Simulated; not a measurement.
# CH₅Ga + H₂: a complex and its separated parts

The complex below is one end of an elementary step. How strongly is it bound against its free parts?

The runs use an electronic-structure code, Gaussian basis; PBE0-D4/def2-TZVP structures, single points in def2-TZVPP, no counterpoise correction.

Levels: SPW92, PBE-D4, BLYP-D4, r2SCAN-D4, B97M-V, PBE0-D4, B3LYP-D4, r2SCAN0-D4, BHLYP-D4, CAM-B3LYP-D4, wB97X-V, wB97M-V, B2PLYP, PBE-QIDH, RPA on PBE, Hartree-Fock, MP2, CCSD, CCSD(T).

Cores are frozen in the correlated methods. Filled d shells of the heavier atoms are correlated. B3LYP uses VWN-RPA correlation. B2PLYP carries no dispersion term here.

20 further runs of the same task are left out: 20 set aside as unsound or not needed.

### 1 Starting geometry

The complex: 9 atoms, charge 0, spin multiplicity 1.

Atoms are counted from 1 here; the program's logs count them from 0.

Bond lengths: Ga1–H3 1.574 Å, Ga1–H4 1.574 Å, Ga1–C6 1.972 Å, H2–H5 0.753 Å, C6–H7 1.091 Å, C6–H8 1.095 Å, C6–H9 1.091 Å. Angles: H3–Ga1–H4 118.8°, H3–Ga1–C6 120.5°, H4–Ga1–C6 120.4°, Ga1–C6–H7 112.1°, Ga1–C6–H8 108.3°, Ga1–C6–H9 112.2°, H7–C6–H8 107.3°, H7–C6–H9 109.3°, H8–C6–H9 107.4°.

As a file:

```xyz
9
charge 0, multiplicity 1
Ga   -0.8795    0.2286   -0.2433
H     0.6624    1.7120   -1.3210
H    -1.3498   -0.1724   -1.6905
H    -1.4973    1.5114    0.4273
H     1.1486    1.2810   -0.9399
C     0.3179   -0.9550    0.7826
H     0.9054   -0.4060    1.5203
H    -0.2975   -1.6778    1.3285
H     0.9897   -1.5218    0.1360
```

Its parts: CH₅Ga holds atoms 1, 3, 4, 6, 7, 8, 9; H₂ holds atoms 2, 5. Each part counts its atoms afresh in its own runs.

### 2 Relaxing CH₅Ga alone

Contents of relax-a/in.yaml:

```yaml
crystal:
  periodic: [false, false, false]
  atoms:
    - {symbol: Ga, position_ang: [-0.879505, 0.228625, -0.243265]}
    - {symbol: H, position_ang: [-1.349753, -0.172440, -1.690525]}
    - {symbol: H, position_ang: [-1.497322, 1.511359, 0.427253]}
    - {symbol: C, position_ang: [0.317905, -0.955038, 0.782605]}
    - {symbol: H, position_ang: [0.905427, -0.405953, 1.520289]}
    - {symbol: H, position_ang: [-0.297468, -1.677779, 1.328460]}
    - {symbol: H, position_ang: [0.989737, -1.521768, 0.135978]}
basis:
  gaussian: {orbitals: def2-TZVP}
hamiltonian: {xc: pbe0, dispersion: d4}
relax: {f_tol: 0.005, max_steps: 200}
```

The command line of these runs was not kept.

Further steps of the session: Relaxing H₂ alone; wB97M-V/def2-TZVPP; CCSD(T)/def2-TZVPP; Vibrations of CH₅Ga; Vibrations of H₂.

**Question.** What will these runs give? Wanted: complex less parts, CCSD(T)/def2-TZVPP; with zero-point energy; largest T1 diagnostic.

**Answer**, as computed:

| quantity | value |
| --- | --- |
| complex less parts, CCSD(T)/def2-TZVPP | -8.0 kJ/mol |
| with zero-point energy | +0.3 kJ/mol |
| largest T1 diagnostic | 0.012 |

In words: At CCSD(T) the complex lies 8.0 kJ/mol below its parts. PBE-QIDH is the best functional here (0.0 kJ/mol from CCSD(T)); SPW92 is the worst (-15.0 kJ/mol). Mean unsigned error by rung: LDA 15.0, GGA 2.3, meta-GGA 1.0, hybrid 1.5, range-separated hybrid 0.2, double hybrid 1.9 kJ/mol. PBE-D4 gives a relative energy 2.2 kJ/mol too low, an error of 28 % of the reference. The complex's frequency run has imaginary modes: the structure is no minimum, so both the energy and the zero-point correction are in doubt. No counterpoise was applied, and triple zeta lacks some correlation, so the CCSD(T) reference has a basis error of its own, and close matches with it are partly luck.

Run times: 136 of the runs behind this (inputs of 2 to 9 atoms) took 0.05 to 65 s of wall time each (median 1.8 s), on 2 threads (processor not recorded). Among them: BLYP-D4/def2-TZVPP (7 runs), 0.1 to 1.5 s each; B3LYP-D4/def2-TZVPP (7 runs), 0.1 to 2.2 s each; PBE0-D4/def2-TZVPP (7 runs), 0.1 to 2.2 s each; r2SCAN-D4/def2-TZVPP (7 runs), 0.3 to 3.3 s each; B97M-V/def2-TZVPP (7 runs), 0.2 to 8 s each; PBE0-D4/def2-TZVP vibrational analysis (7 runs), 0.25 to 65 s each. This isn't a like-for-like benchmark. The program was a development build.
